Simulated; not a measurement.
# P3W: candidate structures, part 2 of 3

Which of 2 starting structures gives the lowest energy for P3W? Each is relaxed alike.

DFT PBE, scalar-relativistic, plane waves, PAW.

### 6 Candidate B: Cu3Au (L1_2) type (Pm-3m, No. 221)

It takes space group Pm-3m (No. 221, cubic). Conventional cell: a = 4.045 Å, b = 4.045 Å, c = 4.045 Å, α = 90.00°, β = 90.00°, γ = 90.00°. Around P (site symmetry 4/mmm) lie 8 P at 2.86 Å and 4 W at 2.86 Å. W (site symmetry m-3m) has 12 P at 2.86 Å as nearest neighbours.

```cif
data_structure
_symmetry_space_group_name_H-M 'P 1'
_symmetry_Int_Tables_number 1
_cell_length_a 4.0448
_cell_length_b 4.0448
_cell_length_c 4.0448
_cell_angle_alpha 90.000
_cell_angle_beta 90.000
_cell_angle_gamma 90.000
_cell_volume 66.17
loop_
_atom_site_label
_atom_site_type_symbol
_atom_site_fract_x
_atom_site_fract_y
_atom_site_fract_z
_atom_site_occupancy
P1 P 0.00000 0.50000 0.50000 1
P2 P 0.50000 0.00000 0.50000 1
P3 P 0.50000 0.50000 0.00000 1
W1 W 0.00000 0.00000 0.00000 1
```

### 7 Probe: one point at the start (candidate B)

input.yaml

```yaml
crystal:
  lattice:
    - [4.044808302, 0.0, 0.0]
    - [0.0, 4.044808302, 0.0]
    - [0.0, 0.0, 4.044808302]
  atoms:
    - { symbol: P, position: [0.0, 0.5, 0.5] }
    - { symbol: P, position: [0.5, 0.0, 0.5] }
    - { symbol: P, position: [0.5, 0.5, 0.0] }
    - { symbol: W, position: [0.0, 0.0, 0.0] }
basis:
  ecutwfc: 420
kpoints:
  mp_grid: { grid: [4, 4, 4] }
hamiltonian:
  xc: pbe
scf:
  occupations: { method: gaussian, width: 0.1 }
  lower_state_search: "off"
output:
  forces: true
  stress: true
  eigenvalues: true
```

Command:

```sh
$ dft run input.yaml --threads 1 --pin off --max-ram 2560MiB --backend cpu --events-out ev --progress --plain --runs-dir out
```

Log, cut to the lines that bear on the results:

```text
Warning: RAYON_NUM_THREADS=1 ignored (pool sized by the plan → 1); use --threads N
[...]
Pseudopotentials: kind: paw
Pseudopotential: P, paw, valence charge 5, recommended cutoff 420 eV (normal), P.paw
Pseudopotential: W, paw, valence charge 14, recommended cutoff 420 eV (normal), W.paw
Functional definition: PBE
[...]
Crystal: 4 atoms, lattice volume = 66.175 Å³
[...]
  atom   1  P      0.00000000    -0.00000000    -0.00000000
  atom   2  P      0.00000000    -0.00000000    -0.00000000
  atom   3  P      0.00000000    -0.00000000    -0.00000000
  atom   4  W     -0.00000000    -0.00000000     0.00000000
[...]
--- Stress (GPa, compression-positive) ---
      -15.192436       0.000000       0.000000
       -0.000000     -15.192436       0.000000
        0.000000       0.000000     -15.192436
  P = ⅓ Tr σ = -15.1924 GPa (-151.924 kbar)
--- Band table (eV; the first three rows and the last of 10) ---
[... band rows left out ...]
[...]
```

It took 0.68 s on 1 thread of Intel Xeon 6975P-C (Granite Rapids), shared host; peak memory 0.37 GiB.

Read-out: pressure -15.2 GPa, largest force 0.00 eV/Å, gap on this mesh none (metal). Stress or forces are large, so a loose relaxation on a coarse mesh comes first.

### 8 Coarse relaxation (candidate B)

input.yaml: that of step 7 with these lines changed.

```diff
@@ -23 +23,6 @@
   eigenvalues: true
+relax:
+  adjacent_minimum: "off"
+  f_tol: 0.04
+  max_steps: 70
+  cell: { stress_tol: 0.4 }
```

Command:

```sh
$ dft run input.yaml --threads 1 --pin off --max-ram 2560MiB --backend cpu --events-out ev --progress --plain --runs-dir out
```

Log:

```text
Warning: RAYON_NUM_THREADS=1 ignored (pool sized by the plan → 1); use --threads N
[... 9 set-up lines as earlier in the session ...]
Crystal: 4 atoms, lattice volume = 66.175 Å³
Basis set: ecut = 420 eV, 1309 PW (Γ), exchange–correlation on 60×60×60 points (8 copies of the dense FFT grid, shifted against one another)
Bands: 19, of which v1, the nominal top of the filled ones, is band 15 counted from 1 (14 counted from 0)
Symmetry: 48 space group operations
Space group: Pm-3m (ITA 221), of the structure as read, at distance tolerance 4.0e-5 Å
k-points: 10 of 64
[... 8 set-up lines as earlier in the session ...]
SCF iter   1: F=—  HF=-12648.220526 eV  |F-HF|=—  |Δ(HF+E_count)|=         —  Δρ=4.99e-3  dr2=3.56e-2  ethr=1.77e-3  ⟨swp⟩=6.6  Hψ=2274  notcnv=0
automatic band count: the SCF goes on with 23 bands, as 19 were too few: the levels above may hold too much charge
preconditioner: auto → Kerker (q_TF=auto, 2.378 Å⁻¹)  [metal: Δε(μ)=0.045 eV  Ē_g=8.275 eV  σ=0.100 eV  W_gap=0.24  n_scr=18 (ndim 8)  ℏωp=20.9 eV  f_vac=0.000  D(μ)=4.76/eV (n_scr^D=56)]
SCF iter   2: F=—  HF=-12648.218808 eV  |F-HF|=—  |Δ(HF+E_count)|=   1.72e-3  Δρ=2.93e-3  dr2=1.26e-2  ethr=1.23e-4  ⟨swp⟩=1.0  Hψ=310  notcnv=0
SCF iter   3: F=—  HF=-12648.217761 eV  |F-HF|=—  |Δ(HF+E_count)|=   1.05e-3  Δρ=2.91e-4  dr2=9.80e-5  ethr=4.36e-5  ⟨swp⟩=1.4  Hψ=228  notcnv=0
SCF iter   4: F=—  HF=-12648.217743 eV  |F-HF|=—  |Δ(HF+E_count)|=   1.86e-5  Δρ=6.24e-5  dr2=2.98e-6  ethr=3.38e-7  ⟨swp⟩=2.3  Hψ=308  notcnv=0
SCF iter   5: F=—  HF=-12648.217742 eV  |F-HF|=—  |Δ(HF+E_count)|=   3.96e-7  Δρ=1.59e-5  dr2=2.44e-7  ethr=1.03e-8  ⟨swp⟩=2.3  Hψ=302  notcnv=0
SCF iter   6: F=-12648.217742 eV  HF=-12648.217742 eV  |F-HF|=1.54e-9  |Δ(HF+E_count)|=   4.17e-8  Δρ=3.99e-6  dr2=1.13e-8  ethr=3.45e-10  ⟨swp⟩=9.2  Hψ=1030  notcnv=0
SCF 1 converged in 6 iterations: F = -12648.217742 eV  dr2 = 1.13e-8
relax step   1: F+E_penalty+E_count = -12648.21774231 eV  Δ(F+E_penalty+E_count) = +0.000e0 eV  max|allowed force component| = 3.192e-30 eV/Å  Δτ_max = 0.0000 Å  P = -15.192 GPa  Ω = 66.175 Å³  (6 SCF iters, dr2 threshold 1.00e-7 eV, accepted)
Crystal: 4 atoms, lattice volume = 56.961 Å³
Basis set: ecut = 420 eV, 1141 PW (Γ), exchange–correlation on 60×60×60 points (8 copies of the dense FFT grid, shifted against one another)
Bands: 23, of which v1, the nominal top of the filled ones, is band 15 counted from 1 (14 counted from 0)
[... 2 set-up lines as earlier in the session ...]
iter 1 solved again at ethr=1.70e-4 eV; its pass at ethr=3.10e-3 eV (dr2=4.92e-2 eV) is discarded
SCF iter   1: F=—  HF=-12648.690079 eV  |F-HF|=—  |Δ(HF+E_count)|=         —  Δρ=6.49e-3  dr2=4.82e-2  ethr=1.70e-4  ⟨swp⟩=1.1  Hψ=1315  notcnv=0
preconditioner: auto → Kerker (q_TF=auto, 2.438 Å⁻¹)  [metal: Δε(μ)=0.074 eV  Ē_g=9.317 eV  σ=0.100 eV  W_gap=0.39  n_scr=18 (ndim 8)  ℏωp=22.5 eV  f_vac=0.000  D(μ)=4.80/eV (n_scr^D=56)]
SCF iter   2: F=—  HF=-12648.684443 eV  |F-HF|=—  |Δ(HF+E_count)|=   5.64e-3  Δρ=4.00e-3  dr2=1.88e-2  ethr=1.66e-4  ⟨swp⟩=1.0  Hψ=230  notcnv=0
SCF iter   3: F=—  HF=-12648.680552 eV  |F-HF|=—  |Δ(HF+E_count)|=   3.89e-3  Δρ=5.36e-4  dr2=1.29e-4  ethr=6.49e-5  ⟨swp⟩=1.9  Hψ=295  notcnv=0
SCF iter   4: F=—  HF=-12648.680559 eV  |F-HF|=—  |Δ(HF+E_count)|=   6.91e-6  Δρ=1.10e-4  dr2=9.84e-6  ethr=4.45e-7  ⟨swp⟩=2.0  Hψ=310  notcnv=0
iter 5 did not close the SCF: its close was put off for the readings that it lacked (scf_convergence_deferred on its scf_iter line)
SCF iter   5: F=-12648.680558 eV  HF=-12648.680558 eV  |F-HF|=3.64e-8  |Δ(HF+E_count)|=   9.60e-7  Δρ=2.56e-5  dr2=3.07e-7  ethr=3.39e-8  ⟨swp⟩=2.3  Hψ=308  notcnv=0
SCF iter   6: F=-12648.680558 eV  HF=-12648.680558 eV  |F-HF|=2.60e-10  |Δ(HF+E_count)|=   1.99e-8  Δρ=2.98e-6  dr2=4.14e-9  ethr=1.06e-9  ⟨swp⟩=3.1  Hψ=788  notcnv=0
SCF 2 converged in 6 iterations: F = -12648.680558 eV  dr2 = 4.14e-9
relax step   2: F+E_penalty+E_count = -12648.68055806 eV  Δ(F+E_penalty+E_count) = -4.628e-1 eV  max|allowed force component| = 9.244e-31 eV/Å  Δτ_max = 0.0000 Å  P = +1.356 GPa  Ω = 56.961 Å³  energy of the carried Pulay correction = +1.867e-3 eV  (6 SCF iters, dr2 threshold 4.00e-7 eV, accepted)
Crystal: 4 atoms, lattice volume = 57.618 Å³
iter 1 solved again at ethr=1.16e-6 eV; its pass at ethr=3.10e-3 eV (dr2=3.35e-4 eV) is discarded
SCF iter   1: F=—  HF=-12648.682615 eV  |F-HF|=—  |Δ(HF+E_count)|=         —  Δρ=5.24e-4  dr2=2.96e-4  ethr=1.16e-6  ⟨swp⟩=2.0  Hψ=1208  notcnv=0
preconditioner: auto → Resta (q_TF=auto, 2.433 Å⁻¹)  ε∞=6.9  [insulator: Δε(μ)=0.100 eV  Ē_g=9.246 eV  σ=0.100 eV  W_gap=0.52  n_scr=18 (ndim 8)  ℏωp=22.4 eV  f_vac=0.000  D(μ)=5.16/eV (n_scr^D=80)  ε∞_Penn≈6.9]
SCF iter   2: F=—  HF=-12648.682585 eV  |F-HF|=—  |Δ(HF+E_count)|=   2.97e-5  Δρ=3.06e-4  dr2=9.61e-5  ethr=1.02e-6  ⟨swp⟩=1.0  Hψ=230  notcnv=0
iter 3 did not close the SCF: its close was put off for the readings that it lacked (scf_convergence_deferred on its scf_iter line)
SCF iter   3: F=-12648.682568 eV  HF=-12648.682568 eV  |F-HF|=6.26e-10  |Δ(HF+E_count)|=   1.79e-5  Δρ=2.99e-5  dr2=3.93e-7  ethr=3.31e-7  ⟨swp⟩=1.4  Hψ=249  notcnv=0
iter 4 did not close the SCF: its close was put off for the readings that it lacked (scf_convergence_deferred on its scf_iter line)
SCF iter   4: F=-12648.682567 eV  HF=-12648.682567 eV  |F-HF|=7.97e-10  |Δ(HF+E_count)|=   1.18e-7  Δρ=5.17e-6  dr2=1.22e-8  ethr=1.36e-9  ⟨swp⟩=1.9  Hψ=315  notcnv=0
iter 5 did not close the SCF: its close was put off for the readings that it lacked (scf_convergence_deferred on its scf_iter line)
SCF iter   5: F=-12648.682567 eV  HF=-12648.682567 eV  |F-HF|=1.13e-10  |Δ(HF+E_count)|=  2.02e-10  Δρ=1.11e-6  dr2=5.83e-10  ethr=4.21e-11  ⟨swp⟩=2.5  Hψ=328  notcnv=0
SCF iter   6: F=-12648.682567 eV  HF=-12648.682567 eV  |F-HF|=5.46e-12  |Δ(HF+E_count)|=  5.09e-11  Δρ=1.26e-7  dr2=1.08e-11  ethr=2.01e-12  ⟨swp⟩=1.1  Hψ=540  notcnv=0
SCF 3 converged in 6 iterations: F = -12648.682567 eV  dr2 = 1.08e-11
relax step   3: F+E_penalty+E_count = -12648.68256748 eV  Δ(F+E_penalty+E_count) = -2.009e-3 eV  max|allowed force component| = 7.026e-31 eV/Å  Δτ_max = 0.0000 Å  P = -0.294 GPa  Ω = 57.618 Å³  energy of the carried Pulay correction = +1.724e-3 eV  (6 SCF iters, dr2 threshold 4.00e-7 eV, accepted)
Basis set: ecut = 420 eV, 1141 PW (Γ), exchange–correlation on 54×54×54 points (8 copies of the dense FFT grid, shifted against one another)
[... 1 set-up line as earlier in the session ...]
iter 1 solved again at ethr=1.21e-7 eV; its pass at ethr=3.10e-3 eV (dr2=3.50e-5 eV) is discarded
SCF iter   1: F=—  HF=-12648.681582 eV  |F-HF|=—  |Δ(HF+E_count)|=         —  Δρ=1.61e-4  dr2=2.01e-6  ethr=1.21e-7  ⟨swp⟩=3.0  Hψ=1723  notcnv=0
preconditioner: auto → Resta (q_TF=auto, 2.433 Å⁻¹)  ε∞=6.9  [insulator: Δε(μ)=0.101 eV  Ē_g=9.245 eV  σ=0.100 eV  W_gap=0.53  n_scr=18 (ndim 8)  ℏωp=22.4 eV  f_vac=0.000  D(μ)=5.14/eV (n_scr^D=80)  ε∞_Penn≈6.9]
SCF iter   2: F=—  HF=-12648.681577 eV  |F-HF|=—  |Δ(HF+E_count)|=   4.14e-6  Δρ=8.42e-5  dr2=5.31e-7  ethr=6.94e-9  ⟨swp⟩=1.2  Hψ=256  notcnv=0
SCF iter   3: F=—  HF=-12648.681578 eV  |F-HF|=—  |Δ(HF+E_count)|=   3.98e-7  Δρ=3.85e-6  dr2=7.89e-9  ethr=1.83e-9  ⟨swp⟩=2.7  Hψ=333  notcnv=0
iter 4 did not close the SCF: its close was put off for the readings that it lacked (scf_convergence_deferred on its scf_iter line)
SCF iter   4: F=-12648.681578 eV  HF=-12648.681578 eV  |F-HF|=4.58e-10  |Δ(HF+E_count)|=  2.40e-10  Δρ=8.85e-7  dr2=6.13e-10  ethr=2.72e-11  ⟨swp⟩=1.4  Hψ=238  notcnv=0
iter 5 did not close the SCF: its close was put off for the readings that it lacked (scf_convergence_deferred on its scf_iter line)
SCF iter   5: F=-12648.681578 eV  HF=-12648.681578 eV  |F-HF|=0.00e0  |Δ(HF+E_count)|=  4.00e-11  Δρ=8.62e-8  dr2=1.97e-12  ethr=2.12e-12  ⟨swp⟩=1.5  Hψ=246  notcnv=0
SCF iter   6: F=-12648.681578 eV  HF=-12648.681578 eV  |F-HF|=0.00e0  |Δ(HF+E_count)|=  1.82e-12  Δρ=8.94e-9  dr2=2.47e-14  ethr=1.00e-12  ⟨swp⟩=1.9  Hψ=563  notcnv=0
SCF 4 converged in 6 iterations: F = -12648.681578 eV  dr2 = 2.47e-14
relax step   4: F+E_penalty+E_count = -12648.68157783 eV  Δ(F+E_penalty+E_count) = +9.897e-4 eV  max|allowed force component| = 1.205e-30 eV/Å  Δτ_max = 0.0000 Å  P = -0.313 GPa  Ω = 57.618 Å³  stress off target by 3.13e-1 GPa  SCF on the basis re-selected at this cell (its energy is not comparable with the rows above)  (6 SCF iters)
basis re-selected at this cell: Δ(F+E_penalty+E_count) = +9.897e-4 eV, ΔP = -0.019 GPa vs the last step (what re-selecting the basis moved, of the pressure what is left beyond the Pulay correction that the steps carried, after the strain that the cell walked since its last selection, with what the two solves' SCF thresholds leave and, on support functions, any second-order correction that the steps lacked; it is no measure of the basis error at this ecutwfc). The dense FFT grid was sized anew with the basis: this SCF ran on 27×27×27 points, the steps before it on 30×30×30, so part of this shift can come from that change (see relax.cell in the input reference). This SCF's stress stands 3.13e-1 GPa from its target on what of the cell is left free (relax.cell.stress_tol is 4.00e-1 GPa) and its largest allowed force component is 1.20e-30 eV/Å (relax.f_tol is 4.00e-2 eV/Å): within both
SCF converged after 6 iterations
Free energy (F): -12648.681578 eV
Harris-Foulkes:  -12648.681578 eV  (|F-HF|=0.00e0)
Internal energy: -12648.655900 eV  (E = F + TS)
E sigma→0 (E₀):  -12648.668739 eV
Entropy (-TS):   -0.025678 eV (-6.420 meV/atom)
Fermi energy:    15.050156 eV
--- Per-component energies (eV) ---
  E_band       = -66.996007
  E_kinetic    = 662.160722
  E_local      = -1016.562277  (includes V_loc(G=0)·N_el)
  E_nonlocal   = 103.296783
  E_hartree    = 376.905652
  E_xc         = -451.686675
  E_vxc        = -421.979259  (∫ρ·V_xc dr)
  E_paw        = -10270.501591  (= ΣΔE_a)
  E_vpaw       = -147.723231  (= ΣTr[D̂ρ^β])
  E_aug_tail   = -0.000050  (compensation charges beyond the density's cutoff)
  E_ewald      = -2052.268463
  E_smearing   = -0.025678  (= −TS)
  E_closure    = 0.000000  (closes the sum)
  Σ components = -12648.681578   (vs F -12648.681578, Δ=0.00e0)
--- Forces (eV/Å), atoms counted from 1 ---
  atom   1  P      0.00000000     0.00000000     0.00000000
  atom   2  P      0.00000000    -0.00000000     0.00000000
  atom   3  P      0.00000000    -0.00000000     0.00000000
  atom   4  W      0.00000000     0.00000000     0.00000000
  max |Σ_I F_I| component: 1.47e-30 eV/Å
--- Stress (GPa, compression-positive) ---
       -0.312506       0.000000      -0.000000
        0.000000      -0.312506       0.000000
       -0.000000       0.000000      -0.312506
  P = ⅓ Tr σ = -0.3125 GPa (-3.125 kbar)
--- Band table (eV; the first three rows and the last of 10) ---
  k-point 0: bands = ["-59.3073", "-23.5614", "-23.5614", "-23.5614", "-0.8879", "6.2533", "6.2533", "9.0854", "9.0854", "9.0854", "13.6193", "13.6193", "13.6193", "14.2621", "14.9988", "14.9988", "15.1220", "15.1220", "15.1220", "18.7281", "18.7281", "18.7281", "22.6882"]
  k-point 1: bands = ["-59.3071", "-23.5769", "-23.5601", "-23.5601", "-0.2745", "4.2629", "6.7396", "9.0934", "9.0934", "10.4912", "11.6827", "12.5818", "12.5818", "13.7961", "15.1918", "16.3016", "16.6900", "16.6900", "17.1766", "17.8730", "17.8730", "18.5461", "21.7804"]
  k-point 2: bands = ["-59.3069", "-23.5923", "-23.5587", "-23.5587", "1.0883", "2.0596", "7.5887", "9.0629", "9.0629", "9.8185", "12.2820", "12.2820", "12.8592", "13.4957", "13.9936", "15.6565", "15.7862", "15.7862", "20.1204", "20.3179", "20.3179", "20.9957", "21.3830"]
  k-point 9: bands = ["-59.3061", "-23.5843", "-23.5843", "-23.5843", "3.7506", "3.7506", "3.7506", "6.5853", "8.3723", "8.3723", "8.3723", "13.2425", "15.3141", "15.3141", "16.5319", "16.5319", "16.5319", "19.3757", "19.3757", "19.3757", "19.7040", "19.7040", "24.8260"]
--- Relaxed structure (3 steps of the walk, 3 accepted, 1 SCFs on fresh bases) ---
  F+E_penalty+E_count = -12648.68157783 eV   max|allowed force component| = 1.205e-30 eV/Å   (the final SCF, on the basis selected at the relaxed cell)
  cell:  # Å, volume = 57.6182 Å³
    - [3.862364108658392, 1.6851887013388314e-33, 1.2839532962581572e-34]
    - [1.6851887013388314e-33, 3.862364108658392, 0.0]
    - [6.419766481290786e-35, 0.0, 3.8623641086583924]
  atoms:
    - { symbol: P, position: [2.2319467179329503e-36, 0.5, 0.49999999999999994] }
    - { symbol: P, position: [0.5, -6.69584015379755e-36, 0.49999999999999994] }
    - { symbol: P, position: [0.5, 0.5, 9.919763190811344e-36] }
    - { symbol: W, position: [5.183076267198836e-35, -7.439822393109577e-37, -5.951857914486843e-36] }
```

Wall time 2.5 s (1 thread of Intel Xeon 6975P-C (Granite Rapids), shared host); peak memory 0.38 GiB.

Step by step:

| step | E - E(step 1) (eV/cell) | largest force component (eV/Å) | pressure (GPa) | volume (Å³) |
| --- | --- | --- | --- | --- |
| 1 | 0.0000 | 0.0000 | -15.19 | 66.17 |
| 2 | -0.4628 | 0.0000 | 1.36 | 56.96 |
| 3 | -0.4648 | 0.0000 | -0.29 | 57.62 |
| 4 | -0.4638 | 0.0000 | -0.31 | 57.62 |

Step 1 is the start. Step 4 repeats the geometry before it on a plane-wave basis chosen anew for that cell, so its energy need not be comparable with the rows above.

|  | before | after | change |
| --- | --- | --- | --- |
| a (Å) | 4.045 | 3.862 | -4.5 % |
| b (Å) | 4.045 | 3.862 | -4.5 % |
| c (Å) | 4.045 | 3.862 | -4.5 % |
| volume (Å³/atom) | 16.54 | 14.40 | -12.9 % |
| shortest distance (Å) | 2.860 | 2.731 | -4.5 % |
| space group (0.01 Å) | Pm-3m | Pm-3m | same |

Forces and stress were held to the start's 48 operations: a distortion of lower symmetry was not tested.

(Part 2 of 3 ends here.)
